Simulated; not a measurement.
A first try at a ladder of methods at one geometry of CH6Cl2Ge2, SMILES [Cl][GeH2][CH2][GeH2][Cl], using the Python package of the program (0.2.0).

`methods.py`:
```python
"""One geometry of CH6Cl2Ge2, method by method."""

from pathlib import Path
import warnings

import dft as az
import numpy as np

GEOMETRY = """
Cl   -3.31340   -0.47560    0.85860
Ge   -1.34270    0.40650    0.70240
C    -0.22240   -0.71480   -0.42390
Ge    1.54390    0.08270   -0.58460
Cl    2.50550    0.12590    1.35540
H    -0.71080    0.51570    2.11350
H    -1.45410    1.81860    0.07330
H    -0.68120   -0.79960   -1.43020
H    -0.13340   -1.72360    0.02880
H     1.40940    1.52690   -1.13110
H     2.39920   -0.76270   -1.56210
"""


def main() -> None:
    warnings.simplefilter("ignore", az.DeckWarning)

    molecule = az.Crystal.molecule()
    for line in GEOMETRY.strip().splitlines():
        symbol, *xyz = line.split()
        molecule = molecule.atom(symbol, [float(v) for v in xyz])

    job = molecule.calculation().basis("def2-SVP")

    print("functional    E (Ha)        dipole (D)   HOMO (eV)  LUMO (eV)")
    for name in ["blyp", "lc_wpbe", "revpbe", "pbe0", "pbe", "r2scan0"]:
        rep = job.functional(name).forces().orbitals().run(threads=1, pin="off", runs_dir="runs").report
        lines = Path(rep["orbitals_path"]).read_text().splitlines()
        field_of = lambda key: [line.split("=")[1].strip() for line in lines if line.startswith(key)]
        orbitals = [(27.211386 * float(e), s, float(n)) for e, s, n in zip(field_of("Ene="), field_of("Spin="), field_of("Occup="))]
        homo = max(e for e, _, n in orbitals if n > 0.5)
        lumo = min(e for e, _, n in orbitals if n < 0.5)
        dipole = 4.803205 * np.linalg.norm(rep["charge_distribution"]["dipole_moment_e_ang"])
        print(f"{name:10s} {rep['free_energy_ev'] / 27.211386246:14.6f} {dipole:9.3f} {homo:11.3f} {lumo:10.3f}")


if __name__ == "__main__":
    main()
```

```console
$ python methods.py
Traceback (most recent call last):
  File "methods.py", line 47, in <module>
    main()
    ~~~~^^
  File "methods.py", line 32, in main
    job = molecule.calculation().basis("def2-SVP")
  ...
dft.errors.InputError: .basis: cutoff (an energy: a number in eV, or e.g. 30 * az.Ry) is a number, got 'def2-SVP'
$ echo $?
1
```
(Library frames cut from the traceback.)

Why does it end like this?

The fault: the basis name must go under gaussian=. Mended:

```diff
--- before
+++ after
@@ -31,3 +31,3 @@
 
-    job = molecule.calculation().basis("def2-SVP")
+    job = molecule.calculation().basis(gaussian="def2-SVP")
```

The mended script runs so:

```console
$ python methods.py
functional    E (Ha)        dipole (D)   HOMO (eV)  LUMO (eV)
blyp         -5115.412236     1.817      -6.760     -0.933
lc_wpbe      -5114.545875     2.192     -11.051      1.986
revpbe       -5114.853198     1.925      -6.965     -1.017
pbe0         -5114.489865     2.062      -8.342     -0.246
pbe          -5114.285714     1.914      -6.983     -1.119
r2scan0      -5115.228120     2.138      -8.578     -0.128
```

What to keep in mind:
- Total energies depend on the basis set; only differences at equal settings carry meaning.
- The geometry is a force-field or estimated start, not a minimum of this method, and the basis set is short of its limit. A lower total doesn't mark the better method: functionals have no common bound, and MP2 and coupled cluster aren't variational.
- Levels such as HOMO and LUMO are orbital energies: with these approximate functionals they aren't the ionisation energy and electron affinity, and their gap isn't the fundamental gap.
- It ran for 63 s on 1 thread of Arm Neoverse V2, on a shared host, peak memory 0.52 GiB.
